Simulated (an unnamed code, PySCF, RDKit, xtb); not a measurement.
**MoHClOF4: which of the isomers drawn lies lowest?**

A sample of isomers of MoHClOF4 is drawn. Aim: find which of them has the lowest free energy at 298.15 K, then its properties. The sample is small against all isomers, and the most stable one of this formula need not be in it. One structure proposed beforehand is put among the starts (marked given), to see whether the search confirms or beats it.

Plan: many cheap relaxations first (GFN2-xTB), then density-functional screening, relaxation at PBE0-D4/def2-SVP, vibrations (at GFN2-xTB) and a final energy. The numbers are computed, not measured.

1 further run of the same task is left out (set aside as unsound or not needed).

### 1 Drawing up candidates

Isomers were drawn by moving bonds and hydrogen atoms under normal valences; this is a sample, not all of them. O–O, O–halogen and N–halogen bonds and N–N–N chains are not drawn. That gives 1 candidate.

```tsv
label	SMILES	spin
c791	[OH][Mo]([F])([F])([F])([F])[Cl]	singlet
```

Candidates are built by distance geometry, with a force field where one applies, in up to four conformers (letters a to d). 6 more come from a given structure, shaken or with two atoms exchanged.

### 2 Search with GFN2-xTB

All 10 starts are relaxed the same way. One of them, c791d (drawn by moving bonds, embedded by distance geometry and UFF), in full:

start.xyz

```xyz
8
c791d
Cl     0.498833    -1.126022    -0.804561
F      1.181815     0.217560    -0.061239
F      0.244595    -0.901929     1.859160
F     -0.756832    -1.098385     1.973520
F      0.304324    -1.306033     0.871917
Mo    -0.647331     0.341927     0.606055
O     -2.044755     1.843622     0.871345
H     -2.539813     1.828864     0.077474
```

On the command line:

```console
$ xtb start.xyz --gfn 2 --opt
```

Standard output, shortened:

```text
* xtb version 6.7.1
[...]
          :  # basis functions                  41          :
[...]
          :  # electrons                        48          :
[...]
          :  Hamiltonian                  GFN2-xTB          :
[...]
          :  net charge                          0          :
          :  unpaired electrons                  0          :
[...]
   *** convergence criteria satisfied after 25 iterations ***
[...]
   *** GEOMETRY OPTIMIZATION CONVERGED AFTER 32 ITERATIONS ***
[...]
   *** convergence criteria satisfied after 3 iterations ***
[...]
         ::                     SUMMARY                     ::
         :::::::::::::::::::::::::::::::::::::::::::::::::::::
         :: total energy             -30.406320297599 Eh    ::
         :: gradient norm              0.000175221508 Eh/a0 ::
         :: HOMO-LUMO gap              3.566138882492 eV    ::
         ::.................................................::
         :: SCC energy               -30.464351779239 Eh    ::
         :: -> isotropic ES            0.163364789379 Eh    ::
         :: -> anisotropic ES         -0.004385278153 Eh    ::
         :: -> anisotropic XC         -0.003196559924 Eh    ::
         :: -> dispersion             -0.006727843066 Eh    ::
         :: repulsion energy           0.058031481640 Eh    ::
         :: add. restraining           0.000000000000 Eh    ::
         :: total charge              -0.000000000000 e     ::
         :::::::::::::::::::::::::::::::::::::::::::::::::::::
[...]
        24        2.0000           -0.4806051             -13.0779 (HOMO)
        25                         -0.3495519              -9.5118 (LUMO)
[...]
     #   Z          covCN         q      C6AA      α(0)
     1  17          0.841    -0.140   103.471    15.561
     2   9          0.737    -0.314    12.484     4.173
     3   9          0.736    -0.315    12.503     4.176
     4   9          0.737    -0.314    12.485     4.173
     5   9          0.737    -0.309    12.427     4.163
     6  42          4.588     1.463   310.560    36.246
     7   8          1.609    -0.465    22.178     6.356
     8   1          0.806     0.394     0.496     1.106
[...]
     #   Z sym  total        # sym  WBO       # sym  WBO       # sym  WBO
 ---------------------------------------------------------------------------
     1  17      1.497 --     6      1.243
     2   9      1.206 --     6      1.010
     3   9      1.199 --     6      0.995
     4   9      1.205 --     6      1.010
     5   9      1.218 --     6      1.016
     6  42      6.616 --     7      1.312     1      1.243     5      1.016
                             2      1.010     4      1.010     3      0.995
     7   8      2.378 --     6      1.312     8      0.813
     8   1      0.845 --     7      0.813
 ---------------------------------------------------------------------------
[...]
molecular dipole:
                 x           y           z       tot (Debye)
 q only:       -1.192       1.045      -0.711
   full:       -1.175       1.163      -0.485       4.378
molecular quadrupole (traceless):
[...]
          | TOTAL ENERGY              -30.406320297599 Eh   |
          | GRADIENT NORM               0.000175221508 Eh/α |
          | HOMO-LUMO GAP               3.566138882492 eV   |
           -------------------------------------------------
[...]
```

### 3 What the search left

9 of the 10 relaxations converged; 6 ended on a minimum already found. 3 distinct structures remain:

```tsv
label	start	SMILES after	spin	energy (kcal/mol)	note
c791d	drawn	[OH][Mo]([F])([F])([F])([F])[Cl]	singlet	0.0	
c626	altered	[FH].[O][Mo]([F])([F])([F])[Cl] ‡	singlet	43.4	fell apart
c922	altered	[OH][Mo]([F])([F])([F])([F])[Cl]	triplet	77.9
```

‡ marks the bonded skeleton alone, with all bonds drawn single: no Lewis structure was assigned that passes a check against the bond lengths.

GFN2-xTB has no spin polarisation, so it can't rank spin states and is rough for open shells.

### 4 Screening with a density functional

A choice of the minima (the low ones first, few conformers of a pattern, up to a cap) and the lowest that fell apart get a single point at r2SCAN-D4/def2-SVP on the tight-binding geometry, and one at HF/STO-3G for comparison. The first, c791d:

input.yaml

```yaml
crystal:
  periodic: [false, false, false]
  atoms:
    - symbol: Cl
      position_ang: [-0.621250, -1.039984, -1.288524]
    - symbol: F
      position_ang: [1.057976, 0.764079, 0.149519]
    - symbol: F
      position_ang: [0.115030, 0.300882, 2.390016]
    - symbol: F
      position_ang: [-1.503612, -1.296473, 1.413693]
    - symbol: F
      position_ang: [0.898530, -1.526790, 0.999253]
    - symbol: Mo
      position_ang: [-0.275593, -0.242495, 0.712902]
    - symbol: O
      position_ang: [-1.409154, 1.048720, 0.521713]
    - symbol: H
      position_ang: [-2.021091, 1.791664, 0.495100]
basis:
  gaussian: {orbitals: def2-SVP}
hamiltonian: {xc: r2scan, dispersion: d4}
scf: {lower_state_search: off}
output: {orbitals: {seedname: orbitals}}
```

On the command line:

```console
$ dft run input.yaml --threads 2 --pin off --max-ram 5220MiB --events-out events.jsonl --progress --plain --runs-dir runs
```

Standard output, shortened:

```text
Warning: RAYON_NUM_THREADS=2 ignored (pool sized by the plan → 2); use --threads N
Functional definition: r2SCAN
  name "r2SCAN"
[...]
1291 factors; their error is unknown
[...]
mean field -27295.45815460 eV, -1003.0895856553 hartree, gradient 4.6e-6 eV, S^2 0.000000; 0 other end points of the search recorded, 0 dependent functions left out
reference -27295.45818258 eV, -1003.0895866836 hartree; 38, 38 occupied and 86, 86 virtual orbitals, 1291 factors
Total energy: -27295.51305858 eV, -1003.0916033394 hartree
Checks for a lower state left out: stability, starts, cluster_reference, orbital_swaps, neighbouring_geometries, increment
```

It took 3.9 s on 2 threads of Arm Neoverse V1, shared host.

Relative energies in kcal/mol, each column from its lowest structure that stays in one piece:

```tsv
label	SMILES	spin	GFN2-xTB	HF/STO-3G	r2SCAN-D4/def2-SVP
c791d	[OH][Mo]([F])([F])([F])([F])[Cl]	singlet	0.0	0.0	0.0
c626	[FH].[O][Mo]([F])([F])([F])[Cl] ‡	singlet	43.4	10.8	0.7
c922	[OH][Mo]([F])([F])([F])([F])[Cl]	triplet	77.9	40.8	54.8
```

‡ marks the bonded skeleton alone, with all bonds drawn single: no Lewis structure was assigned that passes a check against the bond lengths.

### 5 Third filter: density-functional geometries

2 candidates are relaxed at PBE0-D4/def2-SVP (chosen among the lowest in one piece, with other spins of them). The first, c791d:

input.yaml: that of step 4 with these lines changed.

```diff
@@ -20,5 +20,10 @@
 basis:
-  gaussian: {orbitals: def2-SVP}
-hamiltonian: {xc: r2scan, dispersion: d4}
-scf: {lower_state_search: off}
-output: {orbitals: {seedname: orbitals}}
+  gaussian:
+    orbitals: def2-SVP
+relax:
+  f_tol: 0.006
+scf:
+  lower_state_search: off
+hamiltonian:
+  xc: pbe0
+  dispersion: d4
```

On the command line:

```console
$ dft run input.yaml --threads 2 --pin off --max-ram 5220MiB --events-out events.jsonl --progress --plain --runs-dir runs
```

Standard output, shortened:

```text
Warning: RAYON_NUM_THREADS=2 ignored (pool sized by the plan → 2); use --threads N
[...]
Functional definition: PBE0
  name "PBE0"
[...]
1290 factors; integrals over basis functions are off by at most 1.8e-4 eV
[...]
mean field -27282.80460671 eV, -1002.6245763476 hartree, gradient 2.4e-6 eV, S^2 0.000000; 0 other end points of the search recorded, 0 dependent functions left out
[...]
reference -27282.80466409 eV, -1002.6245784561 hartree; 38, 38 occupied and 86, 86 virtual orbitals, 1290 factors
relax step   1: F+E_penalty+E_count = -27283.00298598 eV  Δ(F+E_penalty+E_count) = +0.000e0 eV  max|allowed force component| = 2.791e0 eV/Å  Δτ_max = 0.0000 Å  (20 SCF iters, accepted)
[...]
relax step   6: F+E_penalty+E_count = -27283.55963668 eV  Δ(F+E_penalty+E_count) = -9.152e-5 eV  max|allowed force component| = 9.048e-3 eV/Å  Δτ_max = 0.0055 Å  (16 SCF iters, accepted)
[...]
Total energy: -27283.57049948 eV, -1002.6527223875 hartree
Atom 0 at    -0.754303    -0.892882    -1.317794 Å, force     0.000048    -0.002475    -0.003026 eV/Å
Atom 1 at     1.149835     0.825977     0.250815 Å, force     0.001287     0.000695    -0.000714 eV/Å
Atom 2 at     0.222034     0.252270     2.527286 Å, force     0.000611     0.000823     0.001238 eV/Å
Atom 3 at    -1.508588    -1.312086     1.562911 Å, force    -0.001188    -0.001616    -0.000318 eV/Å
Atom 4 at     0.903214    -1.629693     0.841457 Å, force    -0.000723     0.000612    -0.000375 eV/Å
Atom 5 at    -0.248542    -0.211088     0.818766 Å, force     0.001344    -0.000617     0.002107 eV/Å
Atom 6 at    -1.434599     1.132630     0.606272 Å, force    -0.002268     0.002907     0.000110 eV/Å
Atom 7 at    -2.088215     1.634474     0.103958 Å, force     0.000889    -0.000330     0.000977 eV/Å
Dipole moment:    -0.563570     0.542829    -0.256001 e Å
Checks for a lower state left out: stability, starts, cluster_reference, orbital_swaps, neighbouring_geometries, increment
```

Run time: 81 s. Hardware: 2 threads of Arm Neoverse V1, shared host.

Energy change by step (eV): 0.0000, -0.5437, -0.5560, -0.5565, -0.5566, -0.5567, -0.5568, -0.5570, -0.5295, -0.5591, -0.5600, -0.5601, -0.5614, -0.5630, -0.5654, -0.5403, -0.5665, -0.5667, -0.5674, -0.5674, -0.5675.

After the run. Bond lengths: Cl1–Mo6 2.299 Å, F2–Mo6 1.831 Å, F3–Mo6 1.832 Å, F4–Mo6 1.831 Å, F5–Mo6 1.827 Å, Mo6–O7 1.805 Å, O7–H8 0.965 Å. Some angles: Cl1–Mo6–F2 92.7°, Cl1–Mo6–F3 176.7°, Cl1–Mo6–F4 92.7°, Cl1–Mo6–F5 85.4°, Cl1–Mo6–O7 88.1°, F2–Mo6–F3 87.1°, F2–Mo6–F4 172.7°, F2–Mo6–F5 87.8°, F2–Mo6–O7 92.5°, F3–Mo6–F4 87.1°.

### 6 The relaxed candidates

```tsv
label	spin	r2SCAN-D4/def2-SVP (kcal/mol)	PBE0-D4/def2-SVP, relaxed (kcal/mol)	time
c791d	singlet	0.0	0.0	81 s
c922	triplet	54.8	44.9	3.3 min
```

c791d: Bond lengths: Cl1–Mo6 2.299 Å, F2–Mo6 1.831 Å, F3–Mo6 1.832 Å, F4–Mo6 1.831 Å, F5–Mo6 1.827 Å, Mo6–O7 1.805 Å, O7–H8 0.965 Å. Some angles: Cl1–Mo6–F2 92.7°, Cl1–Mo6–F3 176.7°, Cl1–Mo6–F4 92.7°, Cl1–Mo6–F5 85.4°, Cl1–Mo6–O7 88.1°, F2–Mo6–F3 87.1°, F2–Mo6–F4 172.7°, F2–Mo6–F5 87.8°, F2–Mo6–O7 92.5°, F3–Mo6–F4 87.1°.

c922: Bond lengths: Cl1–Mo6 2.776 Å, F2–Mo6 1.824 Å, F3–Mo6 1.815 Å, F4–Mo6 1.953 Å, F5–Mo6 1.858 Å, Mo6–O7 1.806 Å, O7–H8 0.967 Å. Some angles: Cl1–Mo6–F2 151.7°, Cl1–Mo6–F3 76.1°, Cl1–Mo6–F4 58.0°, Cl1–Mo6–F5 117.4°, Cl1–Mo6–O7 77.4°, F2–Mo6–F3 103.8°, F2–Mo6–F4 93.7°, F2–Mo6–F5 90.8°, F2–Mo6–O7 104.8°, F3–Mo6–F4 85.5°.

### 7 Vibrations and thermal terms

The lowest few in one piece go on as finalists. In this search the thermal terms come from GFN2-xTB at its own nearest minimum. The first, c791d:

start.xyz

```xyz
8
c791d
Cl    -0.754303    -0.892882    -1.317794
F      1.149835     0.825977     0.250815
F      0.222034     0.252270     2.527286
F     -1.508588    -1.312086     1.562911
F      0.903214    -1.629693     0.841457
Mo    -0.248542    -0.211088     0.818766
O     -1.434599     1.132630     0.606272
H     -2.088215     1.634474     0.103958
```

On the command line:

```console
$ xtb start.xyz --gfn 2 --ohess tight
```

Standard output, shortened:

```text
* xtb version 6.7.1
[...]
          :  # basis functions                  41          :
[...]
          :  # electrons                        48          :
[...]
          :  Hamiltonian                  GFN2-xTB          :
[...]
          :  net charge                          0          :
          :  unpaired electrons                  0          :
[...]
   *** convergence criteria satisfied after 16 iterations ***
[...]
   *** GEOMETRY OPTIMIZATION CONVERGED AFTER 16 ITERATIONS ***
[...]
   *** convergence criteria satisfied after 3 iterations ***
[...]
         ::                     SUMMARY                     ::
         :::::::::::::::::::::::::::::::::::::::::::::::::::::
         :: total energy             -30.406319920667 Eh    ::
         :: gradient norm              0.000501449631 Eh/a0 ::
         :: HOMO-LUMO gap              3.564223918677 eV    ::
         ::.................................................::
         :: SCC energy               -30.464381325150 Eh    ::
         :: -> isotropic ES            0.163353836243 Eh    ::
         :: -> anisotropic ES         -0.004382878199 Eh    ::
         :: -> anisotropic XC         -0.003201544508 Eh    ::
         :: -> dispersion             -0.006727737247 Eh    ::
         :: repulsion energy           0.058061404483 Eh    ::
         :: add. restraining           0.000000000000 Eh    ::
         :: total charge              -0.000000000000 e     ::
         :::::::::::::::::::::::::::::::::::::::::::::::::::::
[...]
        24        2.0000           -0.4805711             -13.0770 (HOMO)
        25                         -0.3495882              -9.5128 (LUMO)
[...]
     #   Z          covCN         q      C6AA      α(0)
     1  17          0.841    -0.141   103.476    15.562
     2   9          0.737    -0.314    12.484     4.173
     3   9          0.736    -0.315    12.503     4.176
     4   9          0.737    -0.314    12.485     4.173
     5   9          0.737    -0.309    12.426     4.163
     6  42          4.588     1.463   310.560    36.246
     7   8          1.609    -0.465    22.177     6.356
     8   1          0.806     0.394     0.496     1.106
[...]
          | TOTAL ENERGY              -30.406319920669 Eh   |
          | TOTAL ENTHALPY            -30.373590060232 Eh   |
          | TOTAL FREE ENERGY         -30.417597204205 Eh   |
          | GRADIENT NORM               0.000501631360 Eh/α |
[...]
```

### 8 Zero-point energy and free-energy terms

As xtb prints them, at 298.15 K, with its own treatment of low modes:

```tsv
label	SMILES	spin	lowest mode (cm⁻¹)	zero-point (kcal/mol)	G − E (kcal/mol)
c791d	[OH][Mo]([F])([F])([F])([F])[Cl]	singlet	137	14.2	-7.1
c922	[OH][Mo]([F])([F])([F])([F])[Cl]	triplet	68	12.7	-10.4
```

### 9 The final energy

Single points at CCSD(T)/def2-SVP + MP2/def2-TZVPP - MP2/def2-SVP on the refined geometries decide the order.

c791d, CCSD(T)/def2-SVP:

input.yaml

```yaml
crystal:
  periodic: [false, false, false]
  atoms:
    - {symbol: Cl, position_ang: [-0.754303, -0.892882, -1.317794]}
    - {symbol: F, position_ang: [1.149835, 0.825977, 0.250815]}
    - {symbol: F, position_ang: [0.222034, 0.252270, 2.527286]}
    - {symbol: F, position_ang: [-1.508588, -1.312086, 1.562911]}
    - {symbol: F, position_ang: [0.903214, -1.629693, 0.841457]}
    - {symbol: Mo, position_ang: [-0.248542, -0.211088, 0.818766]}
    - {symbol: O, position_ang: [-1.434599, 1.132630, 0.606272]}
    - {symbol: H, position_ang: [-2.088215, 1.634474, 0.103958]}
basis:
  gaussian:
    orbitals: def2-SVP
correlation:
  method: ccsd_t
  frozen_orbitals: {Cl: 5, F: 1, O: 1, H: 0, Mo: 0}
```

On the command line:

```console
$ dft run input.yaml --threads 2 --pin off --max-ram 5220MiB --events-out events.jsonl --progress --plain --runs-dir runs
```

Standard output, shortened:

```text
Warning: RAYON_NUM_THREADS=2 ignored (pool sized by the plan → 2); use --threads N
Functional definition: HF
  name "HF"
[...]
1171 factors; integrals over basis functions are off by at most 9.0e-4 eV
[...]
mean field -27204.30736183 eV, -999.7398558055 hartree, gradient 4.5e-6 eV, S^2 0.000000; 0 other end points of the search recorded, 0 dependent functions left out
10 core orbitals not correlated: weight in the atoms' cores, before any rotation towards them, 1.000 or more for the frozen orbitals, at most 0.000 for the correlated occupied ones
reference -27204.30736183 eV, -999.7398558055 hartree; 28, 28 occupied and 86, 86 virtual orbitals, 1171 factors
second order -41.82666239 eV of doubles, -0.00000000 eV of singles
cycle   1  -37.98069107 eV  change     3.8e0 eV  update   3.6e-1
[...]
cycle  15  -40.42487964 eV  change    2.4e-5 eV  update   1.2e-5
perturbative correction -1.77189262 eV, -0.0651158528 hartree
Total energy: -27246.50413409 eV, -1001.2905585840 hartree
```

Wall time 71 s (2 threads of Arm Neoverse V1, shared host); peak memory 0.94 GiB.

### 10 c791d at MP2/def2-TZVPP

input.yaml: that of step 9 with these lines changed.

```diff
@@ -13,5 +13,5 @@
   gaussian:
-    orbitals: def2-SVP
+    orbitals: def2-TZVPP
 correlation:
-  method: ccsd_t
+  method: mp2
   frozen_orbitals: {Cl: 5, F: 1, O: 1, H: 0, Mo: 0}
```

On the command line:

```console
$ dft run input.yaml --threads 2 --pin off --max-ram 5220MiB --events-out events.jsonl --progress --plain --runs-dir runs
```

Standard output:

```text
Warning: RAYON_NUM_THREADS=2 ignored (pool sized by the plan → 2); use --threads N
[... 2 set-up lines as earlier in the session ...]
  exchange = exact_x
  correlation = 0
1771 factors; integrals over basis functions are off by at most 4.9e-4 eV
mean field evaluation 1: about -27212.5136 eV, gradient 8.9e1 eV
mean field evaluation 2: about -27212.8475 eV, gradient 9.0e1 eV
mean field evaluation 4: about -27226.1645 eV, gradient 9.6e0 eV
mean field evaluation 8: about -27226.3798 eV, gradient 1.5e0 eV
mean field evaluation 16: about -27226.3869 eV, gradient 2.5e-6 eV
mean field -27226.38687621 eV, -1000.5512629928 hartree, gradient 2.5e-6 eV, S^2 0.000000; 0 other end points of the search recorded, 0 dependent functions left out
10 core orbitals not correlated: weight in the atoms' cores, before any rotation towards them, 1.000 or more for the frozen orbitals, at most 0.000 for the correlated occupied ones
reference -27226.38687621 eV, -1000.5512629928 hartree; 28, 28 occupied and 229, 229 virtual orbitals, 1771 factors
second order -55.88884394 eV of doubles, -0.00000000 eV of singles
Total energy: -27282.27572015 eV, -1002.6051401248 hartree
```

Wall time 12 s (2 threads of Arm Neoverse V1, shared host); peak memory 0.78 GiB.

### 11 c922 at CCSD(T)/def2-SVP

input.yaml

```yaml
crystal:
  periodic: [false, false, false]
  atoms:
    - symbol: Cl
      position_ang: [2.224788, 0.891544, -0.869724]
    - symbol: F
      position_ang: [-1.086190, -1.684150, 0.662350]
    - symbol: F
      position_ang: [1.354432, -0.486586, 1.563364]
    - symbol: F
      position_ang: [1.167707, -1.265236, -0.867831]
    - symbol: F
      position_ang: [-0.891547, 0.750672, 1.615767]
    - symbol: Mo
      position_ang: [0.018738, -0.266261, 0.354794]
    - symbol: O
      position_ang: [-0.719510, 0.595787, -1.050334]
    - symbol: H
      position_ang: [-0.409755, 1.134424, -1.790771]
basis:
  gaussian: {orbitals: def2-SVP}
correlation: {method: ccsd_t, frozen_orbitals: {Cl: 5, F: 1, O: 1, H: 0, Mo: 0}}
scf: {omitted_lower_state_checks: [cluster_reference]}
magnetization: {spin_polarized: true, initial_magnetization: 2}
```

On the command line:

```console
$ dft run input.yaml --threads 2 --pin off --max-ram 5220MiB --events-out events.jsonl --progress --plain --runs-dir runs
```

Standard output, shortened:

```text
Warning: RAYON_NUM_THREADS=2 ignored (pool sized by the plan → 2); use --threads N
[... 2 set-up lines as earlier in the session ...]
[...]
1181 factors; integrals over basis functions are off by at most 8.0e-4 eV
[...]
mean field -27204.75785725 eV, -999.7564112068 hartree, gradient 2.5e-6 eV, S^2 2.016362; 11 other end points of the search recorded, 0 dependent functions left out
10 core orbitals not correlated: weight in the atoms' cores, before any rotation towards them, 1.000 or more for the frozen orbitals, at most 0.000 for the correlated occupied ones
reference -27204.75785725 eV, -999.7564112068 hartree; 29, 27 occupied and 85, 87 virtual orbitals, 1181 factors
second order -38.89692413 eV of doubles, -0.00000000 eV of singles
cycle   1  -36.95157965 eV  change     1.9e0 eV  update   2.7e-1
[...]
cycle  16  -38.71532087 eV  change   -2.9e-5 eV  update   6.6e-5
perturbative correction -1.29308250 eV, -0.0475199053 hartree
Total energy: -27244.76626062 eV, -1001.2266929118 hartree
Checks for a lower state left out: cluster_reference
```

Wall time 5.2 min (2 threads of Arm Neoverse V1, shared host); peak memory 2.5 GiB.

[end of part 1 of 2]
